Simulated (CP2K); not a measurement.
**C2F6S (bis(trifluoromethyl) sulfide): GFN2-xTB**

What is the energy difference between two shapes of C2F6S (bis(trifluoromethyl) sulfide) at GFN2-xTB? 

Program for the calculation: CP2K 2026.2.

4 further runs of the same task are left out: 4 set aside as unsound or not needed.

## (1) The molecule

C2F6S: 9 atoms, total charge 0, spin state singlet. SMILES: `FC(F)(F)SC(F)(F)F`. The coordinates come from a GFN2-xTB relaxation.

Bond lengths: F1–C2 1.325 Å, C2–F3 1.325 Å, C2–F4 1.321 Å, C2–S5 1.851 Å, S5–C6 1.851 Å, C6–F7 1.325 Å, C6–F8 1.322 Å, C6–F9 1.324 Å. Some angles: F1–C2–F3 108.0°, F1–C2–F4 108.6°, F1–C2–S5 111.8°, F3–C2–F4 108.5°, F3–C2–S5 111.7°, F4–C2–S5 108.2°, C2–S5–C6 98.1°, S5–C6–F7 111.8°, S5–C6–F8 108.1°, S5–C6–F9 111.7°.

## (2) Energy and forces at GFN2-xTB

molecule.xyz

```xyz
9

F      1.471260    -0.713350     0.857420
C      1.201350    -0.571750    -0.431880
F      0.537020    -1.645660    -0.831910
F      2.341530    -0.512500    -1.096650
S      0.255980     0.983610    -0.767940
C     -1.177020     0.664650     0.359270
F     -1.773550    -0.484970     0.081990
F     -2.051620     1.642450     0.199600
F     -0.804950     0.637540     1.630100
```

molecule.inp

```
&GLOBAL
  PROJECT molecule
  RUN_TYPE ENERGY_FORCE
  PRINT_LEVEL MEDIUM
&END GLOBAL

&FORCE_EVAL
  METHOD QUICKSTEP
  &DFT
    &QS
      METHOD XTB
      EPS_DEFAULT 1.0E-10
      &XTB
        GFN_TYPE TBLITE
        &TBLITE
          METHOD GFN2
        &END TBLITE
        CHECK_ATOMIC_CHARGES F
      &END XTB
    &END QS
    &POISSON
      PERIODIC NONE
      POISSON_SOLVER ANALYTIC
    &END POISSON
    # SCF settings
    &SCF
      SCF_GUESS ATOMIC
      EPS_SCF 1.0E-06
      MAX_SCF 150
      ADDED_MOS 2
      &DIAGONALIZATION
        ALGORITHM STANDARD
      &END DIAGONALIZATION
      &MIXING
        METHOD DIRECT_P_MIXING
        ALPHA 0.4
      &END MIXING
    &END SCF
    &PRINT
      &MOMENTS
        PERIODIC F
        REFERENCE COM
        MAX_MOMENT 1
      &END MOMENTS
      &MO ON
        ENERGIES T
        OCCUPATION_NUMBERS T
        NDIGITS 6
        &EACH
          QS_SCF 0
        &END EACH
        ADD_LAST NUMERIC
      &END MO
      &HIRSHFELD OFF
      &END HIRSHFELD
    &END PRINT
  &END DFT
  &SUBSYS
    &CELL
      ABC 16.4 15.3 14.7
      PERIODIC NONE
    &END CELL
    &TOPOLOGY
      COORD_FILE_NAME molecule.xyz
      COORD_FILE_FORMAT XYZ
      &CENTER_COORDINATES
      &END CENTER_COORDINATES
    &END TOPOLOGY
  &END SUBSYS
  # extra output
  &PRINT
    &FORCES ON
    &END FORCES
  &END PRINT
&END FORCE_EVAL
```

The run is started by

```sh
$ OMP_NUM_THREADS=1 cp2k.psmp molecule.inp > molecule.out
```

Standard output:

```text
CP2K| version string:                                       CP2K version 2026.2
[...]
 GLOBAL| Method name                                                        CP2K
[...]
 GLOBAL| Run type                                                   ENERGY_FORCE
[...]
                             - Atoms:                                          9
[...]
                             - Spherical basis functions:                     41
[...]
 Number of electrons:                                                         56
[...]
  *** SCF run converged in    13 steps ***
[...]
  Fermi energy:                                                -0.34730207779976
[...]
 TB_DIPOLE| Moment [Debye]          0.22738849       0.86987717      -0.68102598
 TB_DIPOLE| Derivative [a.u.]       0.00000000       0.00000000       0.00000000
[...]
 ENERGY| Total FORCE_EVAL ( QS ) energy [hartree]            -35.902979164148633
 FORCES| Atomic forces [hartree/bohr]
 FORCES|   Atom     x               y               z               |f|
 FORCES|      1 -1.25420140E-04  1.83726233E-05 -1.15071587E-04   1.71199401E-04
 FORCES|      2 -1.21758732E-04 -3.04272863E-05  1.43645173E-04   1.90748379E-04
 FORCES|      3  4.82317748E-05  4.58809513E-05 -2.81653358E-05   7.22817538E-05
 FORCES|      4  1.25667695E-04  3.62289631E-05 -5.78897152E-05   1.43024916E-04
 FORCES|      5 -1.91005107E-05 -1.30474766E-04  6.32165115E-05   1.46235500E-04
 FORCES|      6 -2.32794831E-05  1.16106342E-04 -7.77238911E-05   1.41646109E-04
 FORCES|      7  2.32806770E-05  1.02849833E-05  2.82886350E-05   3.80528275E-05
 FORCES|      8  2.21214268E-05 -6.90872146E-05 -1.55258457E-05   7.41852589E-05
 FORCES|      9  7.02572914E-05  3.11540401E-06  5.92260557E-05   9.19430172E-05
 FORCES| Sum    -2.02921989E-16 -5.31462352E-17 -2.25920628E-17
 FORCES| Total atomic force                                       2.10979282E-16
[...]
```

Wall time 0.48 s (1 thread of Arm Neoverse N1, shared host); peak memory 0.14 GiB.

## (3) The distorted shape, same level

molecule.xyz

```xyz
9

F      1.548026    -0.624115     0.882762
C      1.161852    -0.520670    -0.396023
F      0.514103    -1.499708    -0.783276
F      2.275101    -0.435776    -1.057648
S      0.311571     1.085122    -0.726814
C     -1.198667     0.520784     0.487702
F     -1.659854    -0.390388     0.123740
F     -2.035978     1.713078     0.252382
F     -0.834781     0.535182     1.483842
```

mol.inp

```
&GLOBAL
 PROJECT_NAME mol
 RUN_TYPE ENERGY_FORCE
 PRINT_LEVEL MEDIUM
&END GLOBAL
&FORCE_EVAL
 METHOD QS
 &DFT
  CHARGE 0
  MULTIPLICITY 1
  &QS
   METHOD XTB
   EPS_DEFAULT 1.0E-10
   &XTB
    GFN_TYPE TBLITE
    &TBLITE
     METHOD GFN2
    &END TBLITE
    CHECK_ATOMIC_CHARGES F
   &END XTB
  &END QS
  &POISSON
   PERIODIC NONE
   POISSON_SOLVER ANALYTIC
  &END POISSON
  &SCF
   SCF_GUESS ATOMIC
   EPS_SCF 1.0E-06
   MAX_SCF 150
   ADDED_MOS 2
   &DIAGONALIZATION
    ALGORITHM STANDARD
   &END DIAGONALIZATION
   &MIXING
    METHOD DIRECT_P_MIXING
    ALPHA 0.4
   &END MIXING
  &END SCF
  &PRINT
   &MOMENTS
    PERIODIC F
    REFERENCE COM
    MAX_MOMENT 1
   &END MOMENTS
   &MO ON
    ENERGIES T
    OCCUPATION_NUMBERS T
    NDIGITS 6
    &EACH
     QS_SCF 0
    &END EACH
    ADD_LAST NUMERIC
   &END MO
   &HIRSHFELD OFF
   &END HIRSHFELD
  &END PRINT
 &END DFT
 &SUBSYS
  &CELL
   ABC [angstrom] 16.3 15.2 14.5
   PERIODIC NONE
  &END CELL
  &TOPOLOGY
   COORD_FILE_NAME molecule.xyz
   COORD_FILE_FORMAT XYZ
   &CENTER_COORDINATES
   &END CENTER_COORDINATES
  &END TOPOLOGY
 &END SUBSYS
 &PRINT
  &FORCES ON
  &END FORCES
 &END PRINT
&END FORCE_EVAL
```

The run is started by

```sh
$ OMP_NUM_THREADS=1 cp2k.psmp -i mol.inp -o mol.out
```

Standard output:

```text
CP2K| version string:                                       CP2K version 2026.2
[...]
 GLOBAL| Method name                                                        CP2K
[...]
 GLOBAL| Run type                                                   ENERGY_FORCE
[...]
                             - Atoms:                                          9
[...]
                             - Spherical basis functions:                     41
[...]
 Number of electrons:                                                         56
[...]
  *** SCF run converged in    13 steps ***
[...]
  Fermi energy:                                                -0.33023778602165
[...]
 TB_DIPOLE| Moment [Debye]         -1.25951306      -1.40633836       1.17154277
 TB_DIPOLE| Derivative [a.u.]       0.00000000       0.00000000       0.00000000
[...]
 ENERGY| Total FORCE_EVAL ( QS ) energy [hartree]            -35.722134060354961
 FORCES| Atomic forces [hartree/bohr]
 FORCES|   Atom     x               y               z               |f|
 FORCES|      1 -1.02933871E-02 -7.37990804E-03  1.02294084E-02   1.62805915E-02
 FORCES|      2  3.47203896E-02  7.88505360E-02  1.79298874E-02   8.80022349E-02
 FORCES|      3 -4.32596234E-02 -6.81290237E-02 -1.52935779E-02   8.21392257E-02
 FORCES|      4  3.26909767E-02 -4.80275120E-03 -2.17406546E-02   3.95527805E-02
 FORCES|      5 -2.04536209E-02 -1.15954236E-02  1.54337672E-02   2.81248223E-02
 FORCES|      6  2.43835143E-02  3.71000250E-01 -3.46911044E-01   5.08510584E-01
 FORCES|      7 -1.94817936E-01 -3.44148932E-01 -1.54497526E-01   4.24572728E-01
 FORCES|      8  7.36416507E-03 -3.35354913E-02  8.82105147E-03   3.54495564E-02
 FORCES|      9  1.69665522E-01  1.97407440E-02  4.86028687E-01   5.15169847E-01
 FORCES| Sum    -8.32667268E-17  7.28583860E-17  1.11022302E-16
 FORCES| Total atomic force                                       1.56740690E-16
[...]
```

It took 0.48 s on 1 thread of Arm Neoverse N1, shared host; peak memory 0.14 GiB.

## (4) Outcome

Level: GFN2-xTB.

```
                                                  quantity         value
                                 first shape: total energy  -35.90298 Eh
    first shape: dipole moment (from atomic charges alone)        1.13 D
                                  first shape: HOMO energy     -12.77 eV
                                  first shape: LUMO energy      -8.57 eV
                                first shape: HOMO–LUMO gap       4.20 eV
                     first shape: largest force on an atom    0.010 eV/Å
                             distorted shape: total energy  -35.72213 Eh
distorted shape: dipole moment (from atomic charges alone)        2.22 D
                              distorted shape: HOMO energy     -11.90 eV
                              distorted shape: LUMO energy      -8.11 eV
                            distorted shape: HOMO–LUMO gap       3.79 eV
                 distorted shape: largest force on an atom   26.491 eV/Å
                    energy change with the atoms displaced      4.921 eV
```

What this shows: With the atoms displaced the energy rises by 4.92 eV (475 kJ/mol). The dipole (first shape) comes from point charges on the atoms alone, without atomic dipoles, so it is partial. The dipole (distorted shape) comes from point charges on the atoms alone, without atomic dipoles, so it is partial.
